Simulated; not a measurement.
# LuScN2: a single-point run

Aim: a sound single-point run of LuScN2. The structure is shown as the input types it. The cell is built on a prototype (ordering on rocksalt) and needn't be the phase found in nature.

Method: density functional or hybrid calculation with the settings of its input, plane waves (as first typed).

1 further run of the same task is left out (it didn't finish).

## (1) The starting structure

It takes space group P4/mmm (No. 123, tetragonal). Conventional cell: a = 3.273 Å, b = 3.273 Å, c = 4.619 Å, α = 90.00°, β = 90.00°, γ = 90.00°. Sc (site symmetry 4/mmm) has 6 N at 2.31 Å as nearest neighbours. N (site symmetry 4/mmm) has 2 Sc at 2.31 Å and 4 Lu at 2.31 Å as nearest neighbours. Around Lu (site symmetry 4/mmm) lie 6 N at 2.31 Å. Around N (site symmetry 4/mmm) lie 2 Lu at 2.31 Å and 4 Sc at 2.31 Å.

Structure file:

```
CELL_PARAMETERS angstrom
3.27260 0.00000 0.00000
0.00000 3.27260 0.00000
0.00000 0.00000 4.61882
ATOMIC_POSITIONS crystal
Sc 0.00000 0.00000 0.00000
N 0.00000 0.00000 0.50000
Lu 0.50000 0.50000 0.50000
N 0.50000 0.50000 0.00000
```

## (2) The run

input.yaml reads:

```yaml
crystal:
  lattice:
    - [3.2725982813, 0.0, 0.0]
    - [0.0, 3.2725982813, 0.0]
    - [0.0, 0.0, 4.6188239144]
  atoms:
    - { symbol: Sc, position: [0.0, 0.0, 0.0] }
    - { symbol: "N", position: [0.0, 0.0, 0.5] }
    - { symbol: Lu, position: [0.5, 0.5, 0.5] }
    - { symbol: "N", position: [0.5, 0.5, 0.0] }
kpoints:
  mp_grid: { grid: [6, 6, 4] }
hamiltonian:
  xc: r2scan
scf:
  occupations: { method: fermi_dirac, width: 0.02 }
  n_extra_bands: 5
  max_iter: 51
output:
  forces: true
  stress: true
  eigenvalues: true
basis:
  ecutwfc: 80
```

Command:

```
$ dft run input.yaml --threads 4 --pin off --max-ram 3686MiB --backend cpu --events-out ev --progress --plain --runs-dir out
```

What happens when this is run?

This run ends as converged, with warnings (cutoff below recommended). It gives a pressure of -356 GPa, which is large.

The suspect setting: basis.ecutwfc is 80. The cutoff lies far under what these potentials need. The potentials' recommended cutoff is 500 eV.

Run again and compare: delete basis.ecutwfc (the default then holds).

Of two timed runs behind this (inputs of 4 atoms), the shorter took 1.1 s of wall time and the longer 3.9 s, on 4 threads of Arm Neoverse N1. For example: r2SCAN single point, 3.9 s. The hosts were shared, so the times are rough. The program was a development build.
